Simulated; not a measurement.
# Hf3GeO8: the cell at several levels of theory

Cell and atoms of Hf3GeO8 (tetragonal host) are relaxed in turn with PBE, r2SCAN and PBEsol. This is a trial cell built on a prototype, not taken from a measured structure, and it needn't be the compound's ground state.

The runs shown are made with an electronic-structure code. PAW datasets, plane waves, zero pressure. Values at 0 K without nuclear motion; spin polarisation is off, and the phase may be a hypothetical one.

### 1 Starting point

This is the cell as the run starts from it, not yet at rest; its lengths are not the crystal's.

The symmetry is Pmm2 (No. 25, orthorhombic); a = 3.425 Å, b = 6.849 Å, c = 4.978 Å in the conventional setting, 9.73 Å³ an atom. Ge has 4 O at 1.97 Å; Hf has 4 O at 1.97 Å; O has 1 Ge at 1.97 Å and 1 Hf at 1.97 Å; O has 2 Hf at 1.97 Å; O has 2 Ge at 1.97 Å.

As a file:

```xyz
12
Lattice="3.4246 0.0000 0.0000 0.0000 6.8492 0.0000 0.0000 0.0000 4.9779" Properties=species:S:1:pos:R:3 pbc="T T T"
Ge    1.7123    0.0000    2.4890
Hf    0.0000    5.1369    0.0000
O     1.7123    5.1369    1.5073
O     0.0000    0.0000    0.9817
O     0.0000    0.0000    3.4706
O     1.7123    5.1369    3.9962
Hf    1.7123    3.4246    2.4890
Hf    0.0000    1.7123    0.0000
O     1.7123    1.7123    1.5073
O     0.0000    3.4246    0.9817
O     0.0000    3.4246    3.4706
O     1.7123    1.7123    3.9962
```

### 2 Relaxation with PBE

File input.yaml:

```yaml
crystal:
  lattice:
    - [3.42459361, 0.0, 0.0]
    - [0.0, 6.84918721, 0.0]
    - [0.0, 0.0, 4.97791641]
  atoms:
    - { symbol: Ge, position: [0.5, 0.0, 0.5] }
    - { symbol: Hf, position: [0.0, 0.75, 0.0] }
    - { symbol: O, position: [0.5, 0.75, 0.30279212] }
    - { symbol: O, position: [0.0, 0.0, 0.19720788] }
    - { symbol: O, position: [0.0, 0.0, 0.69720788] }
    - { symbol: O, position: [0.5, 0.75, 0.80279212] }
    - { symbol: Hf, position: [0.5, 0.5, 0.5] }
    - { symbol: Hf, position: [0.0, 0.25, 0.0] }
    - { symbol: O, position: [0.5, 0.25, 0.30279212] }
    - { symbol: O, position: [0.0, 0.5, 0.19720788] }
    - { symbol: O, position: [0.0, 0.5, 0.69720788] }
    - { symbol: O, position: [0.5, 0.25, 0.80279212] }
kpoints:
  mp_grid: { grid: [6, 4, 6] }
hamiltonian:
  xc: pbe
scf:
  occupations: { method: fermi_dirac, width: 0.02 }
relax:
  f_tol: 0.005
  cell: {}
output:
  write_density: true
  write_potential: true
  elf: true
  volumetric_format: npy
```

The log of the run:

```text
Engine: dft, x86_64-unknown-linux-gnu
Pseudopotentials: kind: paw
Pseudopotential: Ge, paw, valence charge 14, recommended cutoff 420 eV (normal), Ge.paw
Pseudopotential: Hf, paw, valence charge 26, recommended cutoff 420 eV (normal), Hf.paw
Pseudopotential: O, paw, valence charge 6, recommended cutoff 420 eV (normal), O.paw
Functional definition: PBE
  parameter kappa = 0.804
  parameter beta = 0.06672455060314922
  exchange = pbe_x(kappa = kappa, mu = beta*pi^2/3)
  correlation = pbe_c(beta = beta)
Crystal: 12 atoms, lattice volume = 116.760 Å³
Basis set: ecut = 420 eV, 2277 PW (Γ), exchange–correlation on 48×96×72 points (8 copies of the dense FFT grid, shifted against one another)
Bands: 84, of which v1, the nominal top of the filled ones, is band 70 counted from 1 (69 counted from 0)
Symmetry: 4 space group operations
Space group: Pmm2 (ITA 25), of the structure as read, at distance tolerance 4.9e-5 Å
k-points: 48 of 144 (time reversal used)
Non-local potential: Ge, projectors of the file, l = 0: 2, l = 1: 2, l = 2: 3, l = 3: 1
Non-local potential: Hf, projectors of the file, l = 0: 3, l = 1: 2, l = 2: 2, l = 3: 3
Non-local potential: O, projectors of the file, l = 0: 2, l = 1: 2, l = 2: 1
PAW form: soft (Blöchl's): semilocal exchange-correlation on the pseudo side does not see the compensation charge
PAW one-centre angular grid: Ge, 590 points (default); XC on 64 Gauss nodes
PAW one-centre angular grid: Hf, 590 points (default); XC on 64 Gauss nodes
PAW one-centre angular grid: O, 110 points (default); XC on 64 Gauss nodes
Initial density: superposition of atomic densities (neutral atoms: chi_scale 0, normalization atom), corrected by the library's trained network
Initial wavefunctions: pseudopotential atomic-orbital guess
Functional: x = pbe(κ = 0.804, μ = 0.2195149727645171), c = pbe(β = 0.06672455060314922)
SCF iter   1: F=—  HF=-56010.756028 eV  |F-HF|=—  |Δ(HF+E_count)|=         —  Δρ=5.68e-3  dr2=3.25e-2  ethr=1.77e-3  ⟨swp⟩=6.1  Hψ=12957  notcnv=0  defer=161
preconditioner: auto → Resta (q_TF=auto, 2.812 Å⁻¹)  ε∞=5.4  [insulator: Δε(μ)=2.032 eV  Ē_g=19.039 eV  σ=0.020 eV  W_gap=1.00  n_scr=44 (ndim 8)  ℏωp=39.8 eV  f_vac=0.042  D(μ)=0.00/eV (n_scr^D=0)  ε∞_Penn≈5.4]
SCF iter   2: F=—  HF=-56010.749951 eV  |F-HF|=—  |Δ(HF+E_count)|=   6.08e-3  Δρ=2.94e-3  dr2=6.18e-3  ethr=2.32e-5  ⟨swp⟩=2.0  Hψ=7444  notcnv=0  defer=336
SCF iter   3: F=—  HF=-56010.750128 eV  |F-HF|=—  |Δ(HF+E_count)|=   1.77e-4  Δρ=1.18e-3  dr2=1.84e-3  ethr=4.42e-6  ⟨swp⟩=2.0  Hψ=5601  notcnv=0  defer=336
SCF iter   4: F=—  HF=-56010.750324 eV  |F-HF|=—  |Δ(HF+E_count)|=   1.96e-4  Δρ=3.06e-4  dr2=1.03e-4  ethr=1.32e-6  ⟨swp⟩=2.0  Hψ=5926  notcnv=0  defer=336
SCF iter   5: F=—  HF=-56010.749264 eV  |F-HF|=—  |Δ(HF+E_count)|=   1.06e-3  Δρ=1.62e-4  dr2=2.98e-5  ethr=7.38e-8  ⟨swp⟩=2.0  Hψ=6480  notcnv=0  defer=336
SCF iter   6: F=—  HF=-56010.749477 eV  |F-HF|=—  |Δ(HF+E_count)|=   2.13e-4  Δρ=4.81e-5  dr2=2.79e-6  ethr=2.13e-8  ⟨swp⟩=2.0  Hψ=6480  notcnv=0  defer=336
SCF iter   7: F=—  HF=-56010.749478 eV  |F-HF|=—  |Δ(HF+E_count)|=   6.73e-7  Δρ=2.34e-5  dr2=5.66e-7  ethr=1.99e-9  ⟨swp⟩=2.0  Hψ=6253  notcnv=0  defer=336
SCF iter   8: F=-56010.749478 eV  HF=-56010.749478 eV  |F-HF|=3.79e-9  |Δ(HF+E_count)|=   2.01e-7  Δρ=9.18e-6  dr2=9.26e-8  ethr=7.14e-11  ⟨swp⟩=6.7  Hψ=28991  notcnv=0
SCF 1 converged in 8 iterations: F = -56010.749478 eV  dr2 = 9.26e-8
relax step   1: F+E_penalty+E_count = -56010.74947792 eV  Δ(F+E_penalty+E_count) = +0.000e0 eV  max|allowed force component| = 2.942e0 eV/Å  Δτ_max = 0.0000 Å  P = +36.045 GPa  Ω = 116.760 Å³  (8 SCF iters, dr2 threshold 1.00e-7 eV, accepted)
[... from here on, the SCF cycles and remarks between the steps are left out ...]
relax step   2: F+E_penalty+E_count = -56012.57864754 eV  Δ(F+E_penalty+E_count) = -1.829e0 eV  max|allowed force component| = 1.304e0 eV/Å  Δτ_max = 0.1250 Å  P = +0.284 GPa  Ω = 130.498 Å³  energy of the carried Pulay correction = -7.001e-2 eV  (10 SCF iters, dr2 threshold 1.20e-6 eV, accepted)
relax step   3: F+E_penalty+E_count = -56012.73186896 eV  Δ(F+E_penalty+E_count) = -1.532e-1 eV  max|allowed force component| = 8.772e-1 eV/Å  Δτ_max = 0.0773 Å  P = -1.456 GPa  Ω = 132.034 Å³  energy of the carried Pulay correction = -7.736e-2 eV  (7 SCF iters, dr2 threshold 1.20e-6 eV, accepted)
relax step   4: F+E_penalty+E_count = -56012.76777356 eV  Δ(F+E_penalty+E_count) = -3.590e-2 eV  max|allowed force component| = 1.802e0 eV/Å  Δτ_max = 0.1905 Å  P = +1.759 GPa  Ω = 133.205 Å³  energy of the carried Pulay correction = -8.290e-2 eV  (8 SCF iters, dr2 threshold 1.20e-6 eV, accepted)
relax step   5: F+E_penalty+E_count = -56012.86946867 eV  Δ(F+E_penalty+E_count) = -1.017e-1 eV  max|allowed force component| = 9.327e-1 eV/Å  Δτ_max = 0.0993 Å  P = +1.129 GPa  Ω = 133.007 Å³  energy of the carried Pulay correction = -8.197e-2 eV  (8 SCF iters, dr2 threshold 1.20e-6 eV, accepted)
relax step   6: F+E_penalty+E_count = -56012.90647587 eV  Δ(F+E_penalty+E_count) = -3.701e-2 eV  max|allowed force component| = 2.662e-1 eV/Å  Δτ_max = 0.0495 Å  P = -0.801 GPa  Ω = 133.689 Å³  energy of the carried Pulay correction = -8.518e-2 eV  (7 SCF iters, dr2 threshold 1.20e-6 eV, accepted)
relax step   7: F+E_penalty+E_count = -56012.92072965 eV  Δ(F+E_penalty+E_count) = -1.425e-2 eV  max|allowed force component| = 3.860e-2 eV/Å  Δτ_max = 0.0326 Å  P = +0.123 GPa  Ω = 133.477 Å³  energy of the carried Pulay correction = -8.418e-2 eV  (6 SCF iters, dr2 threshold 1.20e-6 eV, accepted)
relax step   8: F+E_penalty+E_count = -56012.92084464 eV  Δ(F+E_penalty+E_count) = -1.150e-4 eV  max|allowed force component| = 2.390e-2 eV/Å  Δτ_max = 0.0063 Å  P = +0.039 GPa  Ω = 133.579 Å³  energy of the carried Pulay correction = -8.466e-2 eV  (5 SCF iters, dr2 threshold 1.71e-7 eV, accepted)
relax step   9: F+E_penalty+E_count = -56012.92091936 eV  Δ(F+E_penalty+E_count) = -7.472e-5 eV  max|allowed force component| = 1.864e-2 eV/Å  Δτ_max = 0.0071 Å  P = +0.021 GPa  Ω = 133.618 Å³  energy of the carried Pulay correction = -8.484e-2 eV  (7 SCF iters, dr2 threshold 3.83e-8 eV, accepted)
relax step  10: F+E_penalty+E_count = -56012.92084086 eV  Δ(F+E_penalty+E_count) = +7.851e-5 eV  max|allowed force component| = 3.835e-3 eV/Å  Δτ_max = 0.0023 Å  P = -0.005 GPa  Ω = 133.648 Å³  energy of the carried Pulay correction = -8.498e-2 eV  (6 SCF iters, dr2 threshold 2.17e-8 eV, accepted)
relax step  11: F+E_penalty+E_count = -56013.10912702 eV  Δ(F+E_penalty+E_count) = -1.883e-1 eV  max|allowed force component| = 9.491e-3 eV/Å  Δτ_max = 0.0000 Å  P = +2.033 GPa  Ω = 133.648 Å³  stress off target by 2.77e0 GPa  SCF on the basis re-selected at this cell (its energy is not comparable with the rows above)  (10 SCF iters)
relax step  12: F+E_penalty+E_count = -56013.11303291 eV  Δ(F+E_penalty+E_count) = -3.906e-3 eV  max|allowed force component| = 6.138e-2 eV/Å  Δτ_max = 0.0188 Å  P = -0.264 GPa  Ω = 135.482 Å³  energy of the carried Pulay correction = -9.187e-3 eV  (7 SCF iters, dr2 threshold 1.20e-6 eV, accepted)
relax step  13: F+E_penalty+E_count = -56013.11281153 eV  Δ(F+E_penalty+E_count) = +2.214e-4 eV  max|allowed force component| = 4.574e-2 eV/Å  Δτ_max = 0.0146 Å  P = +0.018 GPa  Ω = 135.693 Å³  energy of the carried Pulay correction = -1.032e-2 eV  (6 SCF iters, dr2 threshold 7.66e-7 eV, accepted)
relax step  14: F+E_penalty+E_count = -56013.11390126 eV  Δ(F+E_penalty+E_count) = -1.090e-3 eV  max|allowed force component| = 1.991e-2 eV/Å  Δτ_max = 0.0053 Å  P = +0.033 GPa  Ω = 135.556 Å³  energy of the carried Pulay correction = -9.593e-3 eV  (6 SCF iters, dr2 threshold 1.31e-7 eV, accepted)
relax step  15: F+E_penalty+E_count = -56013.11387438 eV  Δ(F+E_penalty+E_count) = +2.688e-5 eV  max|allowed force component| = 1.212e-2 eV/Å  Δτ_max = 0.0025 Å  P = +0.001 GPa  Ω = 135.573 Å³  energy of the carried Pulay correction = -9.677e-3 eV  (6 SCF iters, dr2 threshold 3.68e-8 eV, accepted)
relax step  16: F+E_penalty+E_count = -56013.11388566 eV  Δ(F+E_penalty+E_count) = -1.128e-5 eV  max|allowed force component| = 6.744e-3 eV/Å  Δτ_max = 0.0009 Å  P = -0.005 GPa  Ω = 135.574 Å³  energy of the carried Pulay correction = -9.682e-3 eV  (6 SCF iters, dr2 threshold 9.18e-9 eV, accepted)
relax step  17: F+E_penalty+E_count = -56013.11390958 eV  Δ(F+E_penalty+E_count) = -2.392e-5 eV  max|allowed force component| = 1.739e-3 eV/Å  Δτ_max = 0.0008 Å  P = +0.004 GPa  Ω = 135.570 Å³  energy of the carried Pulay correction = -9.662e-3 eV  (6 SCF iters, dr2 threshold 2.84e-9 eV, accepted)
relax step  18: F+E_penalty+E_count = -56013.12392733 eV  Δ(F+E_penalty+E_count) = -1.002e-2 eV  max|allowed force component| = 1.520e-3 eV/Å  Δτ_max = 0.0000 Å  P = +0.029 GPa  Ω = 135.570 Å³  stress off target by 9.15e-2 GPa  SCF on the basis re-selected at this cell (its energy is not comparable with the rows above)  (7 SCF iters)
relax step  19: F+E_penalty+E_count = -56013.12375875 eV  Δ(F+E_penalty+E_count) = +1.686e-4 eV  max|allowed force component| = 2.054e-3 eV/Å  Δτ_max = 0.0004 Å  P = -0.004 GPa  Ω = 135.609 Å³  energy of the carried Pulay correction = -1.843e-4 eV  (5 SCF iters, dr2 threshold 2.09e-8 eV, accepted)
relax step  20: F+E_penalty+E_count = -56013.12387776 eV  Δ(F+E_penalty+E_count) = -1.190e-4 eV  max|allowed force component| = 2.064e-3 eV/Å  Δτ_max = 0.0000 Å  P = -0.004 GPa  Ω = 135.609 Å³  stress off target by 5.50e-3 GPa  SCF on the basis re-selected at this cell (its energy is not comparable with the rows above)  (6 SCF iters)
basis re-selected at this cell: Δ(F+E_penalty+E_count) = -1.190e-4 eV, ΔP = +0.000 GPa vs the last step (what re-selecting the basis moved, of the pressure what is left beyond the Pulay correction that the steps carried, after the strain that the cell walked since its last selection, with what the two solves' SCF thresholds leave and, on support functions, any second-order correction that the steps lacked; it is no measure of the basis error at this ecutwfc). This SCF's stress stands 5.50e-3 GPa from its target on what of the cell is left free (relax.cell.stress_tol is 5.00e-2 GPa) and its largest allowed force component is 2.06e-3 eV/Å (relax.f_tol is 5.00e-3 eV/Å): within both
SCF converged after 6 iterations
Free energy (F): -56013.123878 eV
Harris-Foulkes:  -56013.123878 eV  (|F-HF|=0.00e0)
Internal energy: -56013.123878 eV  (E = F + TS)
E sigma→0 (E₀):  -56013.123878 eV
Fermi energy:    13.791463 eV
--- Per-component energies (eV) ---
  E_band       = -160.994768
  E_kinetic    = 2775.352413
  E_local      = -21465.914359  (includes V_loc(G=0)·N_el)
  E_nonlocal   = -2921.553333
  E_hartree    = 9698.905752
  E_xc         = -1564.009257
  E_vxc        = -1614.366401  (∫ρ·V_xc dr)
  E_paw        = -24071.343100  (= ΣΔE_a)
  E_vpaw       = 3667.654931  (= ΣTr[D̂ρ^β])
  E_aug_tail   = 0.020127  (compensation charges beyond the density's cutoff)
  E_ewald      = -18464.582120
  E_smearing   = -0.000000  (= −TS)
  E_closure    = 0.000000  (closes the sum)
  Σ components = -56013.123878   (vs F -56013.123878, Δ=0.00e0)
--- Forces (eV/Å), atoms counted from 1 ---
  atom   1  Ge     0.00000000    -0.00000000    -0.00198594
  atom   2  Hf     0.00000000     0.00166539     0.00206414
  atom   3  O     -0.00000000     0.00015738     0.00027779
  atom   4  O     -0.00000000     0.00000000    -0.00178936
  atom   5  O      0.00000000    -0.00000000     0.00038052
  atom   6  O      0.00000000    -0.00041514     0.00003399
  atom   7  Hf    -0.00000000    -0.00000000    -0.00056476
  atom   8  Hf     0.00000000    -0.00166539     0.00206414
  atom   9  O     -0.00000000    -0.00015738     0.00027779
  atom  10  O      0.00000000     0.00000000     0.00042742
  atom  11  O     -0.00000000     0.00000000    -0.00122123
  atom  12  O      0.00000000     0.00041514     0.00003399
  max |Σ_I F_I| component: 1.51e-6 eV/Å
--- Stress (GPa, compression-positive) ---
       -0.000000       0.000000       0.000000
        0.000000      -0.005499       0.000000
        0.000000       0.000000      -0.005045
  P = ⅓ Tr σ = -0.0035 GPa (-0.035 kbar)
--- Band table (eV; the first three rows and the last of 48) ---
  k-point 0: bands = ["-47.9358", "-47.3902", "-47.3843", "-16.7789", "-16.6354", "-16.5471", "-16.4078", "-16.2309", "-16.2183", "-16.0642", "-16.0637", "-16.0511", "-11.3571", "-11.3434", "-11.3237", "-11.3073", "-11.1484", "-5.6607", "-4.4491", "-4.3496", "-3.7352", "-3.6119", "-3.5611", "-3.4721", "-3.0289", "2.1721", "2.1757", "2.1770", "2.2021", "2.2027", "2.2242", "2.2527", "2.7227", "2.7410", "2.7420", "2.7445", "2.7451", "2.7588", "2.7690", "2.7696", "2.7716", "2.7801", "2.7837", "2.8010", "2.8014", "2.8626", "6.3410", "7.5066", "7.8888", "8.1531", "8.4065", "8.6378", "8.9362", "9.1514", "9.2751", "9.7943", "9.9465", "10.3554", "10.5091", "10.9803", "11.2222", "11.2308", "11.3843", "11.4935", "11.5313", "11.9547", "12.0528", "12.5378", "12.6073", "12.7713", "14.7569", "17.7899", "17.8057", "18.1624", "18.5353", "18.6119", "18.9287", "18.9977", "19.8084", "20.3581", "20.5605", "20.8686", "21.0836", "21.7758"]
[... 3 lines left out ...]
--- Relaxed structure (17 steps of the walk, 17 accepted, 3 SCFs on fresh bases) ---
  F+E_penalty+E_count = -56013.12387776 eV   max|allowed force component| = 2.064e-3 eV/Å   (the final SCF, on the basis selected at the relaxed cell)
  cell:  # Å, volume = 135.6087 Å³
    - [3.5366568621511143, -1.34894448923013e-17, 5.625444176282278e-33]
    - [-2.697888974521269e-17, 7.111069177238642, -2.1928268121408305e-33]
    - [8.177025967952583e-33, -1.593723202149679e-33, 5.392120946613494]
  atoms:
    - { symbol: Ge, position: [0.5, 5.276549071898445e-20, 0.4799289329997128] }
    - { symbol: Hf, position: [4.905682645633946e-19, 0.7455813538865739, 0.0014989432845218073] }
    - { symbol: O, position: [0.5, 0.7679087306788575, 0.3309517409153664] }
    - { symbol: O, position: [-8.218681681335179e-33, 5.276549071898433e-20, 0.14140237064351147] }
    - { symbol: O, position: [-8.104447829233334e-33, 5.276549071898427e-20, 0.6405582766814621] }
    - { symbol: O, position: [0.5, 0.7367455276882127, 0.8205241879981503] }
    - { symbol: Hf, position: [0.5, 0.5000000000000001, 0.5174723885469263] }
    - { symbol: Hf, position: [-4.905682645633985e-19, 0.25441864611342635, 0.0014989432845218073] }
    - { symbol: O, position: [0.5, 0.2320912693211427, 0.3309517409153664] }
    - { symbol: O, position: [9.522926080322284e-33, 0.5000000000000001, 0.2127565177185102] }
    - { symbol: O, position: [6.851170865131399e-33, 0.5000000000000001, 0.7019317690138017] }
    - { symbol: O, position: [0.5, 0.2632544723117877, 0.8205241879981503] }
```

Run time: 70 s. Hardware: 1 × NVIDIA H100 80GB HBM3 with 2 threads of AMD EPYC 7R13 (Zen 3), shared host; peak host memory 1.3 GiB.

Step by step:

| step | energy change (meV/atom) | largest force (eV/Å) | pressure (GPa) | volume (Å³/atom) |
| --- | --- | --- | --- | --- |
| 1 | 0.0 | 2.9416 | 36.05 | 9.730 |
| 2 | -152.4 | 1.3040 | 0.28 | 10.875 |
| 3 | -165.2 | 0.8772 | -1.46 | 11.003 |
| 4 | -168.2 | 1.8021 | 1.76 | 11.100 |
| 5 | -176.7 | 0.9327 | 1.13 | 11.084 |
| 6 | -179.7 | 0.2662 | -0.80 | 11.141 |
| 7 | -180.9 | 0.0386 | 0.12 | 11.123 |
| 8 | -180.9 | 0.0239 | 0.04 | 11.132 |
| 9 | -181.0 | 0.0186 | 0.02 | 11.135 |
| 10 | -180.9 | 0.0038 | -0.01 | 11.137 |
| 11 | -196.6 | 0.0095 | 2.03 | 11.137 |
| 12 | -197.0 | 0.0614 | -0.26 | 11.290 |
| 13 | -196.9 | 0.0457 | 0.02 | 11.308 |
| 14 | -197.0 | 0.0199 | 0.03 | 11.296 |
| 15 | -197.0 | 0.0121 | 0.00 | 11.298 |
| 16 | -197.0 | 0.0067 | 0.00 | 11.298 |
| 17 | -197.0 | 0.0017 | 0.00 | 11.297 |
| 18 | -197.9 | 0.0015 | 0.03 | 11.297 |
| 19 | -197.9 | 0.0021 | 0.00 | 11.301 |
| 20 | -197.9 | 0.0021 | 0.00 | 11.301 |

Steps 11, 18 solve the same cell on a plane-wave basis chosen anew, so the energy can jump there without a move.

The table lists every geometry solved, with passes on a fresh basis, whose energies don't compare exactly with the rows above.

|  | before | after | change |
| --- | --- | --- | --- |
| a (Å) | 3.425 | 3.537 | +3.27 % |
| b (Å) | 6.849 | 7.111 | +3.82 % |
| c (Å) | 4.978 | 5.392 | +8.32 % |
| volume (Å³/atom) | 9.730 | 11.301 | +16.14 % |
| shortest distance (Å) | 1.974 | 1.836 | -7.00 % |
| space group | Pmm2 | Pmm2 | same |

Density in a lattice plane of the grid's cell (edges 7.11 and 5.39 Å, at 0.500 of the third edge), which holds Ge and O and Hf.

Ten even steps from ' ' (0.02 e/Å³) to '@' (45.80 e/Å³):
```
                                                
            ....                  ....          
            ....                  ....          
                                                
                                                
                      ......                    
..                  ..==++==..                  
@@==                ..==##==..                ==
##::                  ::--::                  ::
          ....                      ....        
          ....                      ....        
                                                
                                                
                                                
                                                
                                                
```
Columns run along the first of these edges and rows up along the second, over one cell in 24 and 16 even steps from the bottom left corner. Atoms in the plane (fractional): Ge at (0.00, 0.48), O at (0.77, 0.33), O at (0.74, 0.82), Hf at (0.50, 0.52), O at (0.23, 0.33), O at (0.26, 0.82).

ELF in the same plane.

Ten even steps from '0' (0.01) to '9' (0.85):
```
001478998730003789987410
002698679841014897689620
002798359841014895389720
001599899720002799899510
111258997313431379985211
222112331269996213321122
012211100499999400111221
002355641499899414655320
002589995279997259998520
124796698226762289669742
224885488301110388458842
113799997300000379999731
001479974100000147997410
000123321000000012332100
000001111000000011110000
000134665310001356643100
```
Columns run along the first of these edges and rows up along the second, over one cell in 24 and 16 even steps from the bottom left corner. Atoms in the plane (fractional): Ge at (0.00, 0.48), O at (0.77, 0.33), O at (0.74, 0.82), Hf at (0.50, 0.52), O at (0.23, 0.33), O at (0.26, 0.82).

Both are smooth fields of the valence electrons: close to the nuclei they are not physical.

Outside the cores ELF peaks at 0.88 in the shell around O, 0.7 Å from O.

(Part 1 of 3 ends here.)
